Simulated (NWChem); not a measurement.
# the pair C2H3Al···GaH3, step by step

Aim: a single-point energy (singlet C2H6AlGa, SVWN5/STO-3G), then a single-point energy (singlet C2H3Al, SVWN5/STO-3G), then the energy (singlet GaH3, SVWN5/STO-3G), then a single-point energy (singlet C2H3Al, SVWN5/STO-3G), then a single-point energy (singlet GaH3, SVWN5/STO-3G) of C2H6AlGa and its partners. 

Program for the calculation: NWChem 7.3.0.

**1. The system as given**

C2H6AlGa: 10 atoms, total charge 0, spin state singlet. The two molecules were placed rigidly side by side, at 0.8 times their contact distance; the pair isn't optimised.

Bond lengths: C1–C2 1.211 Å, C2–Al3 1.906 Å, C1–H4 1.067 Å, Al3–H5 1.580 Å, Al3–H6 1.580 Å, Ga7–H8 1.568 Å, Ga7–H9 1.568 Å, Ga7–H10 1.568 Å. Angles: C1–C2–Al3 179.9°, C2–C1–H4 180.0°, C2–Al3–H5 118.8°, C2–Al3–H6 118.8°, H5–Al3–H6 122.4°, H8–Ga7–H9 120.0°, H8–Ga7–H10 120.0°, H9–Ga7–H10 120.0°.

**2. A single-point energy at SVWN5/STO-3G (run 1)**

sp.nw reads:

```
start sp
title "C2H6AlGa"
memory total 2200 mb
charge 0

geometry units au noautosym nocenter noautoz
  C     -1.51145965    -3.07445212    -0.54877647
  C     -0.51614090    -1.04602010    -0.18613802
  Al     1.05403254     2.14459349     0.38304749
  H     -2.38867051    -4.86118817    -0.86870710
  H      2.55050666     3.43055211    -1.85722284
  H      0.81176965     3.40655259     3.07779694
  Ga    -7.64715471    -3.71302838     2.22426434
  H     -6.62711834    -2.94073510     4.89781107
  H    -10.37975538    -4.82645501     1.94562422
  H     -5.93275737    -3.37643036    -0.16977300
end

basis spherical bse
  * library STO-3G
end

dft
  xc slater vwn_5
  grid fine
  convergence energy 1e-08
  iterations 100
  mulliken
  print low
end

task dft energy
```

The run is started by

```bash
$ nwchem sp.nw > sp.out
```

The program printed:

```text
Northwest Computational Chemistry Package (NWChem) 7.3.0
             --------------------------------------------------------

           Job information
           ---------------

    nwchem branch   = 7.3.0
    use scalapack   = T
    input           = sp.nw
    prefix          = sp.
    data base       = ./sp.db
    status          = startup
    nproc           =        1

           Memory information
           ------------------

[... 5 lines left out ...]
    hardfail = no
[... 36 lines left out ...]
            Nuclear Dipole moment (a.u.)
[... 104 lines left out ...]
      Calculation failed to converge
[... 2 lines left out ...]
         Total DFT energy =    -2215.374213111033
[... 2 lines left out ...]
    Exchange-Corr. energy =     -101.780879350474
[... 30 lines left out ...]
 dft energy failed                                                                                  0
[... 6 lines left out ...]
 This type of error is most commonly associated with calculations not reaching convergence criteria
[... 2 lines left out ...]
0:dft energy failed:Received an Error in Communication
  Errorcode: -1
```

It took 36 s on 1 thread of Intel Xeon Platinum 8488C (Sapphire Rapids), shared host; peak memory 0.12 GiB.

The run stopped without converging.

**3. C2H3Al: a single-point energy at SVWN5/STO-3G (run 2)**

c2h3al.nw reads:

```
start c2h3al
title "C2H3Al"
memory total 2200 mb

geometry noautosym nocenter noautoz
  C       -0.799830      -1.626930      -0.290400
  C       -0.273130      -0.553530      -0.098500
  Al       0.557770       1.134870       0.202700
  H       -1.264030      -2.572430      -0.459700
  H        1.349670       1.815370      -0.982800
  H        0.429570       1.802670       1.628700
end

basis spherical bse
  * library STO-3G
end

dft
  xc slater vwn_5
  grid fine
  convergence energy 1e-08
  iterations 100
  mulliken
  print low
end

task dft
```

The run is started by

```bash
$ nwchem c2h3al.nw > c2h3al.out
```

The program printed:

```text
[...]
 d= 0,ls=0.0,diis     1   -314.6128619716 -3.84D+02  4.75D-02  2.99D-01     0.2
[...]
 d= 0,ls=0.0,diis     9   -314.6597916304 -6.90D-09  4.57D-06  1.70D-08     1.0
         Total DFT energy =     -314.659791630379
      One electron energy =     -576.258003939048
           Coulomb energy =      221.000464427370
    Exchange-Corr. energy =      -28.812719329151
 Nuclear repulsion energy =       69.410467210449
[...]
      Total Density - Mulliken Population Analysis
     ---------------------------------------------
    Atom       Charge   Shell Charges
 -----------   ------   -------------------------------------------------------
    1 C    6     6.18   1.99  1.15  3.04
    2 C    6     6.29   1.99  1.32  2.98
    3 Al  13    12.28   2.00  1.98  5.76  1.13  1.42
    4 H    1     0.88   0.88
    5 H    1     1.18   1.18
    6 H    1     1.18   1.18
[...]
```

It took 1.6 s on 1 thread of Intel Xeon Platinum 8488C (Sapphire Rapids), shared host; peak memory 0.11 GiB.

**4. GaH3: the energy at SVWN5/STO-3G (run 3)**

work.nw reads:

```
start work
title "GaH3 energy"
memory 2200 mb

geometry noautosym nocenter noautoz
  Ga    -4.046700    -1.964850     1.177030
  H     -3.506920    -1.556170     2.591810
  H     -5.492730    -2.554050     1.029580
  H     -3.139480    -1.786730    -0.089840
end

basis spherical bse
  * library STO-3G
end

dft
  xc slater vwn_5
  grid fine
  convergence energy 1e-08
  maxiter 100
  mulliken
  print low
end

task dft energy
```

The run is started by

```bash
$ nwchem work.nw > work.out
```

The program printed:

```text
Northwest Computational Chemistry Package (NWChem) 7.3.0
             --------------------------------------------------------

           Job information
           ---------------

    nwchem branch   = 7.3.0
    use scalapack   = T
    input           = work.nw
    prefix          = work.
    data base       = ./work.db
    status          = startup
    nproc           =        1

           Memory information
           ------------------

[... 5 lines left out ...]
    hardfail = no
[... 36 lines left out ...]
            Nuclear Dipole moment (a.u.)
[... 95 lines left out ...]
      Calculation failed to converge
[... 2 lines left out ...]
         Total DFT energy =    -1900.701514044180
[... 2 lines left out ...]
    Exchange-Corr. energy =      -72.735490099038
[... 28 lines left out ...]
 dft energy failed                                                                                  0
[... 6 lines left out ...]
 This type of error is most commonly associated with calculations not reaching convergence criteria
[... 2 lines left out ...]
0:dft energy failed:Received an Error in Communication
  Errorcode: -1
```

It took 9 s on 1 thread of Intel Xeon Platinum 8488C (Sapphire Rapids), shared host; peak memory 0.11 GiB.

The iterations ended before the threshold was met.

**5. C2H3Al among ghost functions: the energy at SVWN5/STO-3G (with ghost functions) (run 4)**

c2h3al.nw reads:

```
start c2h3al
memory total 2200 mb

geometry noautosym nocenter noautoz
C     -0.799830    -1.626930    -0.290400
C     -0.273130    -0.553530    -0.098500
Al     0.557770     1.134870     0.202700
H     -1.264030    -2.572430    -0.459700
H      1.349670     1.815370    -0.982800
H      0.429570     1.802670     1.628700
bqGa    -4.046700    -1.964850     1.177030
bqH     -3.506920    -1.556170     2.591810
bqH     -5.492730    -2.554050     1.029580
bqH     -3.139480    -1.786730    -0.089840
end

basis spherical bse
C library STO-3G
Al library STO-3G
H library STO-3G
bqGa library Ga STO-3G
bqH library H STO-3G
end

dft
xc slater vwn_5
grid fine
convergence energy 1e-08
iterations 100
mulliken
noprint "final vectors analysis"
end

task dft
```

The run is started by

```bash
$ nwchem c2h3al.nw > c2h3al.out
```

The program printed:

```text
[...]
          Wavefunction type:  closed shell.
          No. of atoms     :    10
          No. of electrons :    28
[...]
          Charge           :     0
          Spin multiplicity:     1
[...]
          AO basis - number of functions:    43
[...]
              XC Information
              --------------
                        Slater Exchange Functional  1.000 local
                      VWN V Correlation Functional  1.000 local
[...]
 d= 0,ls=0.0,diis     1   -314.6144980068 -3.84D+02  2.42D-02  2.98D-01     0.7
[...]
 d= 0,ls=0.0,diis     8   -314.6613001815  3.76D-09  5.51D-06  4.85D-08     2.8
         Total DFT energy =     -314.661300181514
      One electron energy =     -576.218770363006
           Coulomb energy =      220.955460578977
    Exchange-Corr. energy =      -28.808457607934
 Nuclear repulsion energy =       69.410467210449
[...]
      Total Density - Mulliken Population Analysis
     ---------------------------------------------
    Atom       Charge   Shell Charges
 -----------   ------   -------------------------------------------------------
    1 C    6     6.17   1.99  1.15  3.04
    2 C    6     6.29   1.99  1.32  2.98
    3 Al  13    12.28   2.00  1.98  5.76  1.13  1.42
    4 H    1     0.88   0.88
    5 H    1     1.18   1.18
    6 H    1     1.18   1.18
    7 X    0     0.01   0.00  0.00  0.00  0.00 -0.00  0.00  0.00  0.00
    8 X    0    -0.00  -0.00
    9 X    0     0.00   0.00
   10 X    0     0.00   0.00
[...]
```

Run time: 3.6 s. Hardware: 1 thread of Intel Xeon Platinum 8488C (Sapphire Rapids), shared host; peak memory 0.12 GiB.

**6. GaH3 among ghost functions: the energy at SVWN5/STO-3G (with ghost functions) (run 5)**

struct.nw reads:

```
echo
start struct
title "GaH3"
memory total 2200 mb

geometry units angstrom noautosym nocenter noautoz
Ga      -4.046700      -1.964850       1.177030
H       -3.506920      -1.556170       2.591810
H       -5.492730      -2.554050       1.029580
H       -3.139480      -1.786730      -0.089840
bqC     -0.799830    -1.626930    -0.290400
bqC     -0.273130    -0.553530    -0.098500
bqAl     0.557770     1.134870     0.202700
bqH     -1.264030    -2.572430    -0.459700
bqH      1.349670     1.815370    -0.982800
bqH      0.429570     1.802670     1.628700
end

basis spherical bse
Ga library STO-3G
H library STO-3G
bqC library C STO-3G
bqAl library Al STO-3G
bqH library H STO-3G
end

dft
xc slater vwn_5
grid fine
convergence energy 1e-08
iterations 100
mulliken
noprint "final vectors analysis"
end

task dft
```

The run is started by

```bash
$ nwchem struct.nw > struct.out
```

The program printed:

```text
============================== echo of input deck ==============================
echo
start struct
title "GaH3"
memory total 2200 mb

geometry units angstrom noautosym nocenter noautoz
Ga      -4.046700      -1.964850       1.177030
H       -3.506920      -1.556170       2.591810
H       -5.492730      -2.554050       1.029580
[... 6 lines of this table left out ...]
bqH      0.429570     1.802670     1.628700
end

[... 42 lines left out ...]
    hardfail = no
[... 191 lines left out ...]
          Convergence on energy requested:  1.00D-08
[... 24 lines left out ...]
          Convergence Information
[... 30 lines left out ...]
 1-e energy   =   -2742.803730
[... 268 lines left out ...]
      Calculation failed to converge
[... 2 lines left out ...]
         Total DFT energy =    -1899.623568350416
[... 3 lines left out ...]
 Nuclear repulsion energy =       31.962573847715
[... 50 lines left out ...]
 ------------------------------------------------------------------------
 dft energy failed                                                                                  0
 ------------------------------------------------------------------------
 ------------------------------------------------------------------------
  current input line :
    36: task dft
 ------------------------------------------------------------------------
 ------------------------------------------------------------------------
 This type of error is most commonly associated with calculations not reaching convergence criteria
 ------------------------------------------------------------------------

0:dft energy failed:Received an Error in Communication
  Errorcode: -1
```

It took 32 s on 1 thread of Intel Xeon Platinum 8488C (Sapphire Rapids), shared host; peak memory 0.12 GiB.

The iterations ended before the threshold was met.

**7. What came out**

```
                                   quantity                      value
                       C2H3Al: total energy              -314.65979 Eh
 C2H3Al among ghost functions: total energy              -314.66130 Eh
C2H3Al among ghost functions: dipole moment                     0.70 D
                        run 1, SVWN5/STO-3G  no result (not converged)
                                       GaH3  no result (not converged)
                 GaH3 among ghost functions  no result (not converged)
```

In words: Mulliken charges (C2H3Al) run from -0.29 on C2 to +0.72 on Al3; they depend strongly on the basis. 3 of the 5 runs did not end normally.
